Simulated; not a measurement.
# doublet AlCl2F− at 6 levels

Aim: a comparison of 6 runs (UHF/STO-3G, U-wB97M-V/STO-3G, U-wB97X/STO-3G, UHSE06/STO-3G, UPBE0/STO-3G, UMP2/STO-3G) of doublet AlCl2F−. 

The results are computed with an electronic-structure code.

## Step 1: The molecule

The species is AlCl2F− (4 atoms), meant as a doublet with charge -1. As SMILES of the parent species, `[F][Al]([Cl])[Cl]`. The coordinates come from a PBE0-D4/def2-TZVP relaxation. That shape belongs to the parent species and isn't relaxed for this state.

Bond lengths: F1–Al2 1.633 Å, Al2–Cl3 2.065 Å, Al2–Cl4 2.065 Å. Angles: F1–Al2–Cl3 119.2°, F1–Al2–Cl4 119.2°, Cl3–Al2–Cl4 121.5°.

## Step 2: A single-point energy at UHF/STO-3G (run 1)

File in.yaml:

```yaml
crystal:
  periodic: [false, false, false]
  atoms:
    - {symbol: F, position_ang: [0.087420, 0.388220, 1.682350]}
    - {symbol: Al, position_ang: [0.004800, 0.021530, 0.093600]}
    - {symbol: Cl, position_ang: [1.223040, -1.463690, -0.663450]}
    - {symbol: Cl, position_ang: [-1.315270, 1.053930, -1.112510]}
basis:
  gaussian: {orbitals: STO-3G}
total_charge: -1
magnetization: {spin_polarized: true, initial_magnetization: 1}
hamiltonian: {xc: hf}
accuracy: high
```

Command:

```
$ dft run in.yaml --threads 1 --pin off --max-ram 3480MiB --events-out events.jsonl --progress --plain --runs-dir runs
```

The log of the run:

```text
Warning: RAYON_NUM_THREADS=1 ignored (pool sized by the plan → 1); use --threads N
Functional definition: HF
  name "HF"
  exchange = exact_x
  correlation = 0
603 factors; integrals over basis functions are off by at most 2.8e-8 eV
mean field evaluation 1: about -33909.3086 eV, gradient 1.2e1 eV
mean field evaluation 2: about -33909.3942 eV, gradient 1.2e1 eV
mean field evaluation 4: about -33910.6013 eV, gradient 4.9e-1 eV
mean field evaluation 8: about -33910.6050 eV, gradient 1.7e-2 eV
mean field evaluation 16: about -33910.7046 eV, gradient 3.7e-1 eV
mean field evaluation 32: about -33910.6238 eV, gradient 1.6e-1 eV
mean field evaluation 64: about -33910.6919 eV, gradient 1.7e-2 eV
mean field evaluation 96: about -33910.6952 eV, gradient 6.2e-3 eV
mean field evaluation 128: about -33910.6845 eV, gradient 1.3e0 eV
mean field -33910.71170509 eV, -1246.1956696560 hartree, gradient 6.4e-8 eV, S^2 0.750809; 5 other end points of the search recorded, 0 dependent functions left out
reference -33910.71170509 eV, -1246.1956696560 hartree; 29, 28 occupied and 3, 4 virtual orbitals, 603 factors
Total energy: -33910.71170509 eV, -1246.1956696560 hartree
```

Wall time 1.1 s (1 thread of Arm Neoverse V1, shared host); peak memory 0.099 GiB.

## Step 3: A single-point energy at U-wB97M-V/STO-3G (run 2)

File input.yaml:

```yaml
crystal:
  periodic: [false, false, false]
  atoms:
    - {symbol: F, position_ang: [0.087420, 0.388220, 1.682350]}
    - {symbol: Al, position_ang: [0.004800, 0.021530, 0.093600]}
    - {symbol: Cl, position_ang: [1.223040, -1.463690, -0.663450]}
    - {symbol: Cl, position_ang: [-1.315270, 1.053930, -1.112510]}
basis:
  gaussian: {orbitals: STO-3G}
magnetization: {spin_polarized: true, initial_magnetization: 1}
accuracy: high
total_charge: -1
hamiltonian: {xc: {name: wB97M-V}}
```

Command:

```
$ dft run input.yaml --threads 1 --pin off --max-ram 3480MiB --events-out events.jsonl --progress --plain --runs-dir runs
```

The log of the run (excerpt; [...] marks lines left out):

```text
Warning: RAYON_NUM_THREADS=1 ignored (pool sized by the plan → 1); use --threads N
Functional definition: wB97M-V
  name "wB97M-V"
[...]
  gx(w, u) = 1 - cx + cx01*u + cx10*w
  gss(w, u) = css00 + css04*u^4 + css10*w + css20*w^2 + css43*w^4*u^3
  gos(w, u) = cos00 + cos10*w + (cos20 + cos21*u)*w^2 + (cos60 + cos61*u)*w^6
[...]
      + integral(e_c_pw_mod_opposite_spin*gos(b97_w_opposite, b97_u_opposite)) + vv10(b, c)
603 factors; integrals over basis functions are off by at most 2.8e-8 eV
184 factors; integrals over basis functions are off by at most 1.1e-9 eV
[...]
mean field -33970.74511648 eV, -1248.4018568327 hartree, gradient 9.4e-8 eV, S^2 0.751456; 2 other end points of the search recorded, 0 dependent functions left out
reference -33970.74511847 eV, -1248.4018569057 hartree; 29, 28 occupied and 3, 4 virtual orbitals, 603 factors
Total energy: -33970.74511847 eV, -1248.4018569057 hartree
```

Run time: 49 s. Hardware: 1 thread of Arm Neoverse V1, shared host; peak memory 0.65 GiB.

Runs 3 to 5 aren't shown in full; the table further down has their settings and results.

## Step 4: The energy at UMP2/STO-3G (run 6)

Changes to in.yaml since step 2:

```diff
@@ -8,6 +8,11 @@
 basis:
-  gaussian: {orbitals: STO-3G}
+  gaussian:
+    orbitals: STO-3G
 total_charge: -1
-magnetization: {spin_polarized: true, initial_magnetization: 1}
-hamiltonian: {xc: hf}
+magnetization:
+  spin_polarized: true
+  initial_magnetization: 1
+correlation:
+  method: mp2
+  frozen_orbitals: {Al: 5, Cl: 5, F: 1}
 accuracy: high
```

Command:

```
$ dft run in.yaml --threads 1 --pin off --max-ram 3480MiB --events-out events.jsonl --progress --plain --runs-dir runs
```

The log of the run (excerpt; [...] marks lines left out):

```text
Warning: RAYON_NUM_THREADS=1 ignored (pool sized by the plan → 1); use --threads N
[... 2 set-up lines as earlier in the session ...]
[...]
603 factors; integrals over basis functions are off by at most 2.8e-8 eV
[...]
mean field -33910.71170509 eV, -1246.1956696560 hartree, gradient 6.4e-8 eV, S^2 0.750809; 4 other end points of the search recorded, 0 dependent functions left out
16 core orbitals not correlated: weight in the atoms' cores, before any rotation towards them, 0.999 or more for the frozen orbitals, at most 0.000 for the correlated occupied ones
reference -33910.71170509 eV, -1246.1956696560 hartree; 13, 12 occupied and 3, 4 virtual orbitals, 603 factors
second order -0.87133478 eV of doubles, -0.00000000 eV of singles
Total energy: -33911.58303987 eV, -1246.2276906187 hartree
```

It took 0.9 s on 1 thread of Arm Neoverse V1, shared host; peak memory 0.1 GiB.

## Step 5: Overview of the runs

| run | level | frozen core orbitals | energy (Eh) | ⟨S²⟩ | wall time |
| --- | --- | --- | --- | --- | --- |
| 1 | UHF/STO-3G | – | -1246.195670 | 0.751 | 1.1 s |
| 2 | U-wB97M-V/STO-3G | – | -1248.401857 | 0.751 | 49 s |
| 3 | U-wB97X/STO-3G | – | -1248.271342 | 0.752 | 17 s |
| 4 | UHSE06/STO-3G | – | -1247.797965 | 0.752 | 4.5 s |
| 5 | UPBE0/STO-3G | – | -1247.821841 | 0.752 | 3.9 s |
| 6 | UMP2/STO-3G | 16 | -1246.227691 | 0.751 | 0.9 s |

## Step 6: Summary of results

```
                                           quantity           value
                                run 6: total energy  -1246.22769 Eh
run 6: correlation energy (16 core orbitals frozen)       -32.0 mEh
           run 6: ⟨S²⟩ of the reference determinant           0.751
```

What this shows: Totals of different functionals can't be ranked against each other. All runs together took 76 s, the longest 49 s.
